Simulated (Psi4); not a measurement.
# InSiH4F (SMILES [F][InH][SiH3]) at HSE06/def2-SVP (core potential)

What is the vertical singlet–triplet gap of InSiH4F at HSE06/def2-SVP (core potential)? 

The results are computed with Psi4 1.11.

2 further runs of the same task are left out: 2 set aside as unsound or not needed. Runs told in other sessions of the task aren't counted.

### Step 1. The structure to begin with

The species is InSiH4F (7 atoms), meant as a singlet with charge 0. SMILES: `[F][InH][SiH3]`. The shape is that of a PBE0-D4/def2-TZVP optimisation.

Bond lengths: F1–In2 1.968 Å, In2–Si3 2.558 Å, In2–H4 1.714 Å, Si3–H5 1.486 Å, Si3–H6 1.486 Å, Si3–H7 1.487 Å. Angles: F1–In2–Si3 109.2°, F1–In2–H4 109.4°, Si3–In2–H4 141.4°, In2–Si3–H5 109.2°, In2–Si3–H6 109.1°, In2–Si3–H7 111.4°, H5–Si3–H6 109.2°, H5–Si3–H7 109.0°, H6–Si3–H7 109.0°.

### Step 2. Energy and gradient at HSE06/def2-SVP (core potential)

fh4insi.inp reads:

```
memory 2.2 GB

molecule system {
  F
  In 1 1.967703
  Si 2 2.558492 1 109.21526
  H 2 1.714032 1 109.3978 3 -179.99118
  H 3 1.486283 2 109.16118 4 -120.91742
  H 3 1.48646 5 109.17416 2 119.22393
  H 3 1.486801 5 108.98082 6 118.89951
  symmetry c1
}

set {
  basis                def2-SVP
  reference            rks
  puream               true
  e_convergence        1e-09
  d_convergence        1e-08
  scf_type             pk
  dft_radial_points    99
  dft_spherical_points 590
}

E, wfn = gradient('hse06', return_wfn=True)
oeprop(wfn, 'LOWDIN_CHARGES', 'QUADRUPOLE', 'MULLIKEN_CHARGES', title='HSE06')
```

Started as:

```bash
$ psi4 -i fh4insi.inp -o fh4insi.out -n 1
```

fh4insi.out:

```text
[...]
  Running in c1 symmetry.
[...]
  Nuclear repulsion =  168.681576215732235
[...]
  Multiplicity = 1
[...]
  Nalpha       = 24
  Nbeta        = 24
[...]
    Number of basis functions: 78
[...]
   @RKS iter   1:  -581.37445724207305   -1.19788e+00   7.06961e-03 ADIIS/DIIS
[...]
   @RKS iter  11:  -581.50785911344008   -3.42197e-11   7.52940e-09 DIIS
[...]
  @RKS Final Energy:  -581.50785911344008
   => Energetics <=
    Nuclear Repulsion Energy =            168.6815762157322354
    One-Electron Energy =               -1214.6935856459940624
    Two-Electron Energy =                 502.7419282696619689
    DFT Exchange-Correlation Energy =     -38.2377779528402684
    Empirical Dispersion Energy =           0.0000000000000000
    VV10 Nonlocal Energy =                  0.0000000000000000
    Total Energy =                       -581.5078591134400767
[...]
  -Total Gradient:
     Atom            X                  Y                   Z
    ------   -----------------  -----------------  -----------------
       1        0.000002944359    -0.000575979125     0.004250417377
       2       -0.000004605364     0.000935646173    -0.001432833832
       3        0.000033718985    -0.000997751281    -0.000676697924
       4        0.000001970873    -0.002609990147    -0.001176325901
       5       -0.002300575068     0.001442847231     0.001035016157
       6        0.002292945885     0.001408090788     0.000988303868
       7       -0.000026067059     0.000380140874    -0.002886702399
[...]
 Multipole Moments:
 ------------------------------------------------------------------------------------
     Multipole            Electronic (a.u.)      Nuclear  (a.u.)        Total (a.u.)
 ------------------------------------------------------------------------------------
 L = 1.  Multiply by 2.5417464519 to convert [e a0] to [Debye]
 Dipole X            :          0.0022096           -0.0020385            0.0001711
 Dipole Y            :         36.2548365          -36.4363587           -0.1815222
 Dipole Z            :          0.0278099            1.1375037            1.1653136
 Magnitude           :                                                    1.1793668
 L = 2.  Multiply by 1.3450342976 to convert [e a0^2] to [Debye ang]
 Quadrupole XX       :        -40.4035070           10.4807796          -29.9227274
 Quadrupole XY       :         -0.0035702            0.0033524           -0.0002178
[...]
  Mulliken Charges: (a.u.)
   Center  Symbol    Alpha    Beta     Spin     Total
       1     F     4.73052  4.73052  0.00000 -0.46103
       2    IN    10.21453 10.21453  0.00000  0.57095
       3    SI     6.94045  6.94045  0.00000  0.11910
       4     H     0.54981  0.54981  0.00000 -0.09961
       5     H     0.51969  0.51969  0.00000 -0.03937
       6     H     0.51980  0.51980  0.00000 -0.03959
       7     H     0.52522  0.52522  0.00000 -0.05043
   Total alpha = 24.00000, Total beta = 24.00000, Total charge = -0.00000
  Lowdin Charges: (a.u.)
[...]
```

Run time: 26 s. Hardware: 1 thread of Intel Xeon 6975P-C (Granite Rapids), shared host; peak memory 0.99 GiB.

### Step 3. The triplet: a single-point energy at UHSE06/def2-SVP (core potential)

calc.dat reads:

```
memory 2.2 GB

molecule system {
  0 3
  F     -0.196000    -2.340000     1.298800
  In    -0.756000    -1.164900    -0.176800
  Si     0.528000     1.043100    -0.028600
  H     -1.937800    -1.965900    -1.125300
  H      1.986000     0.765900    -0.108800
  H      0.226000     1.696000     1.272200
  H      0.149800     1.965800    -1.131400
  symmetry c1
  no_reorient
  no_com
}

set {
  basis def2-SVP
  reference uks
  puream true
  e_convergence 1e-09
  d_convergence 1e-08
  scf_type pk
  dft_radial_points 99
  dft_spherical_points 590
  maxiter 100
}

E, wfn = energy("hse06", return_wfn=True)
print_variables()
```

Started as:

```bash
$ psi4 -n 1 calc.dat calc.out
```

calc.out:

```text
[...]
    !!!  WARNING: ECP capability is in beta. Please check occupations closely.  !!!
[...]
  Running in c1 symmetry.
[...]
  Nuclear repulsion =  168.681564706163954
[...]
  Multiplicity = 3
[...]
  Nalpha       = 25
  Nbeta        = 23
[...]
    Number of basis functions: 78
[...]
   @UKS iter   1:  -581.23202591299844   -1.03107e+00   6.87073e-03 DIIS/ADIIS
[...]
   @UKS iter  16:  -581.35658763971639   -2.38742e-12   4.57004e-09 DIIS
[...]
   @S^2 Observed:                2.005825685E+00
[...]
    Orbital Energies [Eh]
    ---------------------
    Alpha Occupied:
       1A    -66.297366     2A    -24.692212     3A     -5.382466
       4A     -4.717634     5A     -3.724178     6A     -3.717263
       7A     -3.716722     8A     -3.115899     9A     -3.109733
      10A     -3.109500    11A     -1.089052    12A     -0.793870
      13A     -0.788028    14A     -0.782775    15A     -0.776946
      16A     -0.774674    17A     -0.590851    18A     -0.449745
      19A     -0.393890    20A     -0.391734    21A     -0.375795
      22A     -0.356050    23A     -0.352464    24A     -0.324999
      25A     -0.129539
    Alpha Virtual:
[...]
  @UKS Final Energy:  -581.35658763971639
   => Energetics <=
    Nuclear Repulsion Energy =            168.6815647061639538
    One-Electron Energy =               -1213.6344656776600459
    Two-Electron Energy =                 501.7744041477530459
    DFT Exchange-Correlation Energy =     -38.1780908159733414
    Empirical Dispersion Energy =           0.0000000000000000
    VV10 Nonlocal Energy =                  0.0000000000000000
    Total Energy =                       -581.3565876397162810
  UHF NO Occupations:
  HONO-2 :   23  A 1.9983405
  HONO-1 :   24  A 1.0000000
[...]
 Multipole Moments:
 ------------------------------------------------------------------------------------
     Multipole            Electronic (a.u.)      Nuclear  (a.u.)        Total (a.u.)
 ------------------------------------------------------------------------------------
 L = 1.  Multiply by 2.5417464519 to convert [e a0] to [Debye]
 Dipole X            :         18.6818836          -18.5646695            0.1172142
 Dipole Y            :         55.0967717          -53.7772592            1.3195125
 Dipole Z            :        -12.9736192           12.2505276           -0.7230916
 Magnitude           :                                                    1.5092097
[...]
```

Run time: 36 s. Hardware: 1 thread of Intel Xeon 6975P-C (Granite Rapids), shared host; peak memory 0.99 GiB.

### Step 4. Summary of results

Level: HSE06/def2-SVP (core potential).

| quantity | value |
| --- | --- |
| singlet: total energy | -581.50786 Eh |
| singlet: dipole moment | 3.00 D |
| singlet: HOMO energy | -7.44 eV |
| singlet: LUMO energy | -2.34 eV |
| singlet: HOMO–LUMO gap | 5.09 eV |
| singlet: largest force on an atom | 0.221 eV/Å |
| triplet: total energy | -581.35659 Eh |
| triplet: dipole moment | 3.84 D |
| triplet: HOMO energy (highest over α and β) | -3.52 eV |
| triplet: ⟨S²⟩ | 2.006 |
| vertical energy of the triplet above the singlet | 4.116 eV |

**Reading.** At this shape the triplet lies 4.12 eV (95 kcal/mol) above the singlet. With no_com the log's rotational constants are taken about the origin, not the centre of mass, so they aren't the molecule's.
